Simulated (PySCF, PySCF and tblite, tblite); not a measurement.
# C8H7Cl: a path driven as a shift of bonds, and NMR exchange

Aim: the barrier and rate of a shift of bonds in C8H7Cl (`C#CCC1=CCC(Cl)=C1`), and what it does to NMR lines.

Programs: PySCF 2.14.0 with density-fitted response routines of our own, and tblite 0.8.0. All values are computed, except where a source is named. Atoms count from 0 throughout.

## 1. The starting structure

16 atoms, charge 0, multiplicity 1; geometry from: force field or distance geometry start.

Bonds of the start (Å): C0–C1 1.19, C0–H9 1.07, C1–C2 1.49, C2–C3 1.49, C2–H10 1.09, C2–H11 1.09, C3–C4 1.36, C3–C8 1.44, C4–C5 1.51, C4–H12 1.08, C5–C6 1.49, C5–H13 1.10, C5–H14 1.10, C6–C8 1.33, C6–Cl7 1.68, C8–H15 1.07.

## 2. GFN2-xTB relaxation, start minimum

What the job is given:

```
{"job": {"xc": "GFN2-xTB", "basis": "xTB", "kind": "relax"}, "charge": 0, "multiplicity": 1}
C     -0.322500     3.355700    -0.337900
C      0.369400     2.391900    -0.301600
C      1.252500     1.198500    -0.234500
C      0.440200    -0.028800    -0.008600
C      0.433100    -0.824700     1.099700
C     -0.511300    -1.981200     0.885600
C     -1.004200    -1.708600    -0.498800
Cl    -2.112600    -2.722600    -1.261400
C     -0.449200    -0.602500    -0.990700
H     -0.964800     4.216500    -0.371300
H      1.803400     1.101800    -1.175000
H      1.980100     1.328000     0.562300
H      1.005200    -0.660700     2.001700
H      0.033800    -2.933400     0.946200
H     -1.319100    -1.950800     1.626000
H     -0.641400    -0.170300    -1.953200
```

Started as:

```
$ OMP_NUM_THREADS=1 python ens_run.py task.json out
```

This one command runs the whole study; its stages follow in the order run.

What it wrote:

```text
step      E/eV     max force
  0    -684.24170    2.029
  1    -684.18691    5.073
  2    -684.30250    0.751
  3    -684.30922    0.643
  4    -684.31613    0.217
  5    -684.32040    0.172
  6    -684.32240    0.122
  7    -684.32352    0.088
  8    -684.32398    0.053
  9    -684.32427    0.050
 10    -684.32446    0.031
 11    -684.32458    0.030
 12    -684.32469    0.034
 13    -684.32480    0.031
 14    -684.32489    0.021
 15    -684.32496    0.016
 16    -684.32500    0.019
 17    -684.32503    0.016
 18    -684.32506    0.015
 19    -684.32510    0.016
 20    -684.32514    0.026
 21    -684.32521    0.032
 22    -684.32528    0.030
 23    -684.32536    0.025
 24    -684.32544    0.022
 25    -684.32551    0.024
 26    -684.32558    0.030
 27    -684.32566    0.034
 28    -684.32576    0.027
 29    -684.32586    0.025
 30    -684.32595    0.021
 31    -684.32601    0.022
 32    -684.32607    0.026
 33    -684.32615    0.029
 34    -684.32626    0.038
 35    -684.32636    0.031
 36    -684.32642    0.016
 37    -684.32644    0.014
 38    -684.32647    0.013
 39    -684.32649    0.011
 40    -684.32650    0.010
 41    -684.32652    0.009
 42    -684.32653    0.010
 43    -684.32655    0.011
 44    -684.32655    0.008
 45    -684.32656    0.006
 46    -684.32656    0.006
 47    -684.32657    0.007
 48    -684.32657    0.007
 49    -684.32658    0.006
 50    -684.32658    0.008
 51    -684.32659    0.011
 52    -684.32661    0.012
 53    -684.32662    0.009
 54    -684.32663    0.009
 55    -684.32664    0.008
 56    -684.32665    0.012
 57    -684.32666    0.013
 58    -684.32667    0.008
 59    -684.32668    0.009
 60    -684.32669    0.008
 61    -684.32670    0.009
 62    -684.32671    0.012
 63    -684.32673    0.013
 64    -684.32675    0.016
 65    -684.32678    0.018
 66    -684.32681    0.061
 67    -684.32687    0.036
 68    -684.32695    0.048
 69    -684.32713    0.057
 70    -684.32719    0.031
 71    -684.32726    0.025
 72    -684.32732    0.042
 73    -684.32738    0.034
 74    -684.32742    0.018
 75    -684.32745    0.018
 76    -684.32748    0.022
 77    -684.32750    0.023
 78    -684.32752    0.009
 79    -684.32753    0.009
 80    -684.32754    0.013
 81    -684.32755    0.011
 82    -684.32756    0.008
 83    -684.32757    0.007
 84    -684.32758    0.008
 85    -684.32758    0.006
 86    -684.32759    0.004
 87    -684.32759    0.004
 88    -684.32759    0.004
 89    -684.32759    0.003
```

Relaxing gained 0.086 eV and moved the atoms by 0.12 Å on average (rms).

## 3. Relaxed scan, to the middle

What the job is given:

```
{"job": {"xc": "GFN2-xTB", "basis": "xTB", "coordinate": [["d", [13, 5], 1], ["d", [13, 6], -1]], "kind": "drive"}, "charge": 0, "multiplicity": 1}
C     -0.361816     3.285858    -0.458216
C      0.386619     2.361973    -0.327958
C      1.266614     1.217801    -0.173469
C      0.467947    -0.032897     0.028971
C      0.487607    -0.862517     1.084191
C     -0.472921    -1.985595     0.867289
C     -1.035357    -1.650606    -0.476977
Cl    -2.216585    -2.632342    -1.231349
C     -0.487600    -0.522338    -0.950019
H     -1.005940     4.105930    -0.569763
H      1.878711     1.123133    -1.077087
H      1.928612     1.381053     0.681035
H      1.087943    -0.771684     1.970462
H      0.019930    -2.959696     0.871000
H     -1.250570    -2.014806     1.632895
H     -0.700792    -0.034322    -1.882417
```

What it wrote:

```text
point  coordinate     E/eV
  0     -0.946     -684.28619
  1     -0.822     -684.16588
  2     -0.693     -683.97305
  3     -0.556     -683.71544
  4     -0.405     -683.40559
  5     -0.232     -683.08667
  6     -0.027     -682.86302
```

The highest point is number 6, 32.8 kcal/mol above the first.

## 4. Relaxed scan, from the middle, back

What the job is given:

```
{"job": {"xc": "GFN2-xTB", "basis": "xTB", "coordinate": [["d", [13, 5], 1], ["d", [13, 6], -1]], "kind": "drive"}, "charge": 0, "multiplicity": 1}
C     -0.324259     3.279613    -0.468875
C      0.417713     2.350326    -0.340336
C      1.278340     1.191437    -0.183160
C      0.438566    -0.032574     0.036524
C      0.342637    -0.752070     1.217055
C     -0.536511    -1.832180     1.034730
C     -1.016794    -1.710785    -0.377600
Cl    -2.321996    -2.618891    -1.064011
C     -0.394966    -0.597327    -0.932574
H     -0.964580     4.102648    -0.580806
H      1.889274     1.082166    -1.085323
H      1.941992     1.348990     0.670713
H      0.868375    -0.538947     2.128255
H     -0.113389    -2.561302     0.060210
H     -0.987615    -2.442791     1.793284
H     -0.526237    -0.243749    -1.937078
```

What it wrote:

```text
point  coordinate     E/eV
  0     -0.238     -683.09623
  1     -0.386     -683.36860
  2     -0.518     -683.63876
  3     -0.638     -683.87505
  4     -0.750     -684.06551
  5     -0.858     -684.20855
  6     -0.963     -684.29734
  7     -1.064     -684.32697
```

## 5. Relaxed scan, from the middle, on

job is that of step 4.

What it wrote:

```text
point  coordinate     E/eV
  0      0.126     -682.84639
  1      0.310     -683.00482
  2      0.467     -683.24627
  3      0.603     -683.48169
  4      0.727     -683.67888
  5      0.845     -683.82935
  6      0.958     -683.92619
  7      1.066     -683.96493
```

## 6. Nudged elastic band, leg 1

What the job is given:

```
{"job": {"xc": "GFN2-xTB", "basis": "xTB", "kind": "neb"}, "charge": 0, "multiplicity": 1}
C     -0.359521     3.286845    -0.480023
C      0.386837     2.363040    -0.337668
C      1.264898     1.219532    -0.168364
C      0.465502    -0.031124     0.031673
C      0.485202    -0.862898     1.085248
C     -0.476078    -1.985071     0.866605
C     -1.038372    -1.647564    -0.477101
Cl    -2.218576    -2.628625    -1.234012
C     -0.489827    -0.518919    -0.948347
H     -1.002467     4.106370    -0.601895
H      1.886861     1.120734    -1.064766
H      1.917832     1.386956     0.692233
H      1.085409    -0.774203     1.971864
H      0.015864    -2.959678     0.868149
H     -1.253292    -2.015070     1.632711
H     -0.701697    -0.030060    -1.880560
```

What it wrote:

```text
image   E - E0 / eV
  0       0.0000
  1       0.1623
  2       1.6411
  3       0.4424
  4       0.3622
  5       0.3461
  6       0.3377
```

The run did not converge, so its numbers are no properties of the molecule.

## 7. Saddle search, leg 1

What the job is given:

```
{"job": {"xc": "GFN2-xTB", "basis": "xTB", "kind": "saddle"}, "charge": 0, "multiplicity": 1}
C     -0.318416     3.285661    -0.463762
C      0.421766     2.354954    -0.335905
C      1.275651     1.191482    -0.179878
C      0.432606    -0.032738     0.028562
C      0.320005    -0.745460     1.229472
C     -0.548925    -1.809331     1.052776
C     -0.986698    -1.751014    -0.376516
Cl    -2.355415    -2.594073    -1.029697
C     -0.373958    -0.610004    -0.935771
H     -0.954681     4.111392    -0.575430
H      1.889382     1.080896    -1.079327
H      1.935649     1.342099     0.678000
H      0.842790    -0.519549     2.140521
H     -0.115425    -2.569466    -0.009269
H     -0.952903    -2.467539     1.799057
H     -0.511429    -0.267310    -1.942833
```

What it wrote:

```text
step      E/eV     max force
  0    -682.84639   0.3719
  1    -682.83831   0.0827
  2    -682.83849   0.0657
  3    -682.83902   0.0278
  4    -682.83913   0.0838
  5    -682.83922   0.0352
  6    -682.83947   0.0064
  7    -682.83975   0.0298
  8    -682.83959   0.0028
lowest wavenumbers (cm-1): -1246.1 7.2 76.0 183.8 205.3 284.2
```

Point group C1; 1 imaginary mode, 1246i cm⁻¹, carried by H13, C6, C5. It was not shown to link both ends.

## 8. Saddle search, leg 1

What the job is given:

```
{"job": {"xc": "GFN2-xTB", "basis": "xTB", "kind": "saddle"}, "charge": 0, "multiplicity": 1}
C     -0.310307     3.303821    -0.478475
C      0.414390     2.359931    -0.341147
C      1.264395     1.196560    -0.161777
C      0.431918    -0.036454     0.052835
C      0.333693    -0.765709     1.234728
C     -0.477123    -1.883576     1.014817
C     -1.034508    -1.707363    -0.355874
Cl    -2.400926    -2.568907    -0.977902
C     -0.370680    -0.616662    -0.927687
H     -0.936114     4.135948    -0.597897
H      1.881735     1.081791    -1.059517
H      1.922594     1.356406     0.696766
H      0.764106    -0.447819     2.172722
H     -0.128602    -2.597659    -0.111749
H     -0.911640    -2.462356     1.805076
H     -0.442931    -0.347952    -1.964920
```

What it wrote:

```text
step      E/eV     max force
  0    -682.68651   0.9970
  1    -682.80525   0.4575
  2    -682.83773   0.1276
  3    -682.83812   0.1264
  4    -682.83897   0.0760
  5    -682.83946   0.0573
  6    -682.84005   0.0636
  7    -682.84035   0.0518
  8    -682.84067   0.0477
  9    -682.84088   0.0269
 10    -682.84103   0.0698
 11    -682.84105   0.0118
 12    -682.84113   0.0292
 13    -682.84111   0.0030
lowest wavenumbers (cm-1): -1246.8 19.3 79.0 179.5 207.5 285.3
```

Point group C1; 1 imaginary mode, 1247i cm⁻¹, carried by H13, C6, C5. It was not shown to link both ends.

## 9. DFT refinement, start: PBE0-D3(BJ)/def2-SVP

What the job is given:

```
{"job": {"xc": "PBE0", "basis": "def2-SVP", "kind": "refine"}, "charge": 0, "multiplicity": 1}
C     -0.361816     3.285858    -0.458216
C      0.386619     2.361973    -0.327958
C      1.266614     1.217801    -0.173469
C      0.467947    -0.032897     0.028971
C      0.487607    -0.862517     1.084191
C     -0.472921    -1.985595     0.867289
C     -1.035357    -1.650606    -0.476977
Cl    -2.216585    -2.632342    -1.231349
C     -0.487600    -0.522338    -0.950019
H     -1.005940     4.105930    -0.569763
H      1.878711     1.123133    -1.077087
H      1.928612     1.381053     0.681035
H      1.087943    -0.771684     1.970462
H      0.019930    -2.959696     0.871000
H     -1.250570    -2.014806     1.632895
H     -0.700792    -0.034322    -1.882417
```

What it wrote:

```text
step      E/eV     max force
  0    -20906.02282   1.2111
  1    -20906.08272   0.4432
  2    -20906.09151   0.1467
  3    -20906.09120   0.1201
  4    -20906.09193   0.1432
  5    -20906.09185   0.2339
  6    -20906.09248   0.0126
```

Run time: 4 min. Hardware: 1 thread of Arm Neoverse N1, shared host; peak memory 0.66 GiB.

Gain 0.070 eV; displacement 0.11 Å root mean square.

**DFT refinement, saddle of leg 1: PBE0-D3(BJ)/def2-SVP**

What the job is given:

```
{"job": {"xc": "PBE0", "basis": "def2-SVP", "kind": "refine"}, "charge": 0, "multiplicity": 1}
C     -0.290287     3.300095    -0.637760
C      0.411162     2.363408    -0.390007
C      1.242814     1.212739    -0.089280
C      0.407008    -0.021510     0.087144
C      0.389747    -0.827782     1.225727
C     -0.477368    -1.897333     1.021936
C     -1.026450    -1.714983    -0.358446
Cl    -2.402351    -2.554676    -0.997798
C     -0.463787    -0.533770    -0.865526
H     -0.899148     4.126456    -0.852896
H      1.953110     1.070973    -0.911406
H      1.808906     1.408108     0.825395
H      0.970584    -0.666553     2.114652
H     -0.109978    -2.552071    -0.087750
H     -0.841612    -2.602529     1.744748
H     -0.672350    -0.110573    -1.828733
```

What it wrote:

```text
step      E/eV     max force
  0    -20904.66675   1.2084
  1    -20904.74897   0.4233
  2    -20904.75883   0.2028
  3    -20904.76045   0.2430
  4    -20904.76086   0.7768
  5    -20904.76111   0.5498
  6    -20904.76254   0.1164
  7    -20904.76312   0.1063
  8    -20904.76456   0.0929
  9    -20904.76665   0.1151
 10    -20904.76865   0.1067
 11    -20904.77070   0.1767
 12    -20904.77039   0.6493
 13    -20904.77173   0.1888
 14    -20904.77237   0.1752
 15    -20904.77287   0.2680
 16    -20904.77438   0.2573
 17    -20904.77548   0.2897
 18    -20904.77675   0.2495
 19    -20904.77781   0.3876
 20    -20904.77717   0.4564
 21    -20904.78004   0.4157
 22    -20904.78374   0.1967
 23    -20904.78511   0.2044
 24    -20904.78506   0.3527
```

Run time: 14 min. Hardware: 1 thread of Arm Neoverse N1, shared host; peak memory 0.67 GiB.

Diagnosis: The run ended before it met its thresholds. Numbers from the part that failed are no properties of the molecule.

## 10. Shieldings, start: PBE/pcSseg-1

What the job is given:

```
{"job": {"kind": "nmr", "xc": "PBE", "basis": "pcSseg-1", "pop": false}, "charge": 0, "multiplicity": 1}
C     -0.361816     3.285858    -0.458216
C      0.386619     2.361973    -0.327958
C      1.266614     1.217801    -0.173469
C      0.467947    -0.032897     0.028971
C      0.487607    -0.862517     1.084191
C     -0.472921    -1.985595     0.867289
C     -1.035357    -1.650606    -0.476977
Cl    -2.216585    -2.632342    -1.231349
C     -0.487600    -0.522338    -0.950019
H     -1.005940     4.105930    -0.569763
H      1.878711     1.123133    -1.077087
H      1.928612     1.381053     0.681035
H      1.087943    -0.771684     1.970462
H      0.019930    -2.959696     0.871000
H     -1.250570    -2.014806     1.632895
H     -0.700792    -0.034322    -1.882417
```

What it wrote:

```text
coarse grid: 14656 points
cycle   1  E = -768.3323596214  dE =  1.247e+00  |g| = 6.316e-01  |ddm| = 4.202e+00
cycle   2  E = -768.1941437414  dE =  1.382e-01  |g| = 9.371e-01  |ddm| = 1.743e+00
cycle   3  E = -768.4156179760  dE = -2.215e-01  |g| = 2.924e-01  |ddm| = 1.330e+00
cycle   4  E = -768.4395642633  dE = -2.395e-02  |g| = 6.116e-02  |ddm| = 3.613e-01
cycle   5  E = -768.4402161208  dE = -6.519e-04  |g| = 3.511e-02  |ddm| = 1.062e-01
cycle   6  E = -768.4404603768  dE = -2.443e-04  |g| = 1.520e-02  |ddm| = 4.022e-02
cycle   7  E = -768.4405076656  dE = -4.729e-05  |g| = 6.290e-03  |ddm| = 1.516e-02
cycle   8  E = -768.4405173721  dE = -9.706e-06  |g| = 1.290e-03  |ddm| = 6.538e-03
final grid: 139016 points
cycle   9  E = -768.5154127563  dE = -5.109e-05  |g| = 1.202e-02  |ddm| = 6.242e-02
cycle  10  E = -768.5153655750  dE =  4.718e-05  |g| = 1.776e-02  |ddm| = 3.459e-02
cycle  11  E = -768.5154486523  dE = -8.308e-05  |g| = 3.042e-03  |ddm| = 2.405e-02
cycle  12  E = -768.5154507919  dE = -2.140e-06  |g| = 9.628e-04  |ddm| = 4.536e-03
cycle  13  E = -768.5154509898  dE = -1.979e-07  |g| = 4.315e-04  |ddm| = 9.924e-04
cycle  14  E = -768.5154510332  dE = -4.334e-08  |g| = 1.169e-04  |ddm| = 3.805e-04
cycle  15  E = -768.5154510362  dE = -3.000e-09  |g| = 4.436e-05  |ddm| = 1.331e-04
cycle  16  E = -768.5154510366  dE = -4.866e-10  |g| = 1.208e-05  |ddm| = 5.160e-05
converged SCF energy = -768.5154510366

GIAO shielding tensors (ppm)
atom      isotropic    diamagn.    paramagn.     s11        s22        s33       span
  0 C      109.642     255.530    -145.888     36.808     41.795    250.322    213.514
  1 C       97.840     262.610    -164.770     -1.607      3.495    291.632    293.239
  2 C      157.417     243.823     -86.405    143.754    157.687    170.810     27.056
  3 C       33.739     259.873    -226.133    -60.986     34.103    128.100    189.086
  4 C       52.981     250.999    -198.018    -32.602     55.939    135.607    168.209
  5 C      131.033     252.037    -121.005    119.787    120.958    152.353     32.566
  6 C       33.351     258.344    -224.993    -53.001     56.765     96.289    149.290
  7 Cl     714.161    1145.710    -431.549    463.557    747.524    931.403    467.846
  8 C       46.443     247.241    -200.798    -45.002     56.508    127.823    172.825
  9 H       30.347      34.510      -4.163     25.128     25.564     40.347     15.219
 10 H       28.181      25.882       2.299     24.241     27.010     33.292      9.051
 11 H       28.273      27.213       1.061     23.542     28.206     33.072      9.531
 12 H       25.651      32.951      -7.299     24.157     25.659     27.138      2.981
 13 H       28.502      28.230       0.273     24.225     27.741     33.541      9.316
 14 H       28.444      28.969      -0.525     24.365     27.676     33.289      8.924
 15 H       25.003      32.190      -7.187     22.408     23.198     29.403      6.994
```

Wall time 66 s (1 thread of Arm Neoverse N1, shared host); peak memory 0.71 GiB.

This run: HOMO -5.35 eV, LUMO -1.74 eV; dipole 1.45 D.

## 11. Shieldings, saddle of leg 1: PBE/pcSseg-1

What the job is given:

```
{"job": {"kind": "nmr", "xc": "PBE", "basis": "pcSseg-1", "pop": false}, "charge": 0, "multiplicity": 1}
C     -0.290287     3.300095    -0.637760
C      0.411162     2.363408    -0.390007
C      1.242814     1.212739    -0.089280
C      0.407008    -0.021510     0.087144
C      0.389747    -0.827782     1.225727
C     -0.477368    -1.897333     1.021936
C     -1.026450    -1.714983    -0.358446
Cl    -2.402351    -2.554676    -0.997798
C     -0.463787    -0.533770    -0.865526
H     -0.899148     4.126456    -0.852896
H      1.953110     1.070973    -0.911406
H      1.808906     1.408108     0.825395
H      0.970584    -0.666553     2.114652
H     -0.109978    -2.552071    -0.087750
H     -0.841612    -2.602529     1.744748
H     -0.672350    -0.110573    -1.828733
```

What it wrote:

```text
coarse grid: 14656 points
cycle   1  E = -768.2711317253  dE =  1.360e+00  |g| = 6.670e-01  |ddm| = 4.198e+00
cycle   2  E = -768.0599340617  dE =  2.112e-01  |g| = 1.078e+00  |ddm| = 2.212e+00
cycle   3  E = -768.3692353493  dE = -3.093e-01  |g| = 2.964e-01  |ddm| = 1.767e+00
cycle   4  E = -768.3924667628  dE = -2.323e-02  |g| = 7.668e-02  |ddm| = 4.030e-01
cycle   5  E = -768.3929306308  dE = -4.639e-04  |g| = 6.428e-02  |ddm| = 1.185e-01
cycle   6  E = -768.3938756679  dE = -9.450e-04  |g| = 2.007e-02  |ddm| = 5.476e-02
cycle   7  E = -768.3939707019  dE = -9.503e-05  |g| = 4.491e-03  |ddm| = 2.356e-02
cycle   8  E = -768.3939752640  dE = -4.562e-06  |g| = 1.409e-03  |ddm| = 6.284e-03
final grid: 139016 points
cycle   9  E = -768.4674783209  dE = -6.109e-05  |g| = 1.207e-02  |ddm| = 6.462e-02
cycle  10  E = -768.4674269844  dE =  5.134e-05  |g| = 1.810e-02  |ddm| = 3.773e-02
cycle  11  E = -768.4675137296  dE = -8.675e-05  |g| = 3.862e-03  |ddm| = 2.563e-02
cycle  12  E = -768.4675169631  dE = -3.234e-06  |g| = 1.709e-03  |ddm| = 5.065e-03
cycle  13  E = -768.4675176528  dE = -6.897e-07  |g| = 4.374e-04  |ddm| = 1.594e-03
cycle  14  E = -768.4675176955  dE = -4.273e-08  |g| = 1.499e-04  |ddm| = 4.652e-04
cycle  15  E = -768.4675177010  dE = -5.464e-09  |g| = 3.597e-05  |ddm| = 1.897e-04
cycle  16  E = -768.4675177013  dE = -3.117e-10  |g| = 1.218e-05  |ddm| = 5.354e-05
converged SCF energy = -768.4675177013

GIAO shielding tensors (ppm)
atom      isotropic    diamagn.    paramagn.     s11        s22        s33       span
  0 C      110.618     255.564    -144.946     38.791     43.338    249.726    210.935
  1 C       95.876     261.671    -165.795     -8.630      4.257    292.000    300.629
  2 C      157.959     243.655     -85.696    144.472    156.792    172.612     28.140
  3 C       34.121     259.289    -225.169    -44.291      3.893    142.760    187.051
  4 C       63.802     248.330    -184.527     -8.303     51.874    147.836    156.139
  5 C       84.700     252.260    -167.560     21.965     91.970    140.163    118.198
  6 C       82.133     255.692    -173.559     39.679     81.095    125.623     85.944
  7 Cl     773.104    1145.109    -372.005    589.538    695.617   1034.158    444.620
  8 C       57.167     246.397    -189.230    -15.026     39.755    146.772    161.798
  9 H       30.313      34.488      -4.175     25.056     25.558     40.323     15.267
 10 H       27.922      25.643       2.278     24.250     26.474     33.040      8.790
 11 H       28.223      27.071       1.151     22.912     28.392     33.364     10.453
 12 H       25.322      32.056      -6.734     22.266     26.586     27.113      4.847
 13 H       25.670      24.763       0.907     16.046     24.038     36.926     20.880
 14 H       25.937      30.763      -4.826     22.469     26.874     28.467      5.997
 15 H       24.806      32.490      -7.684     20.845     24.271     29.301      8.456
```

Wall time 66 s (1 thread of Arm Neoverse N1, shared host); peak memory 0.76 GiB.

Key values: HOMO -5.70 eV, LUMO -1.14 eV; dipole 1.58 D.

[end of part 1 of 2]
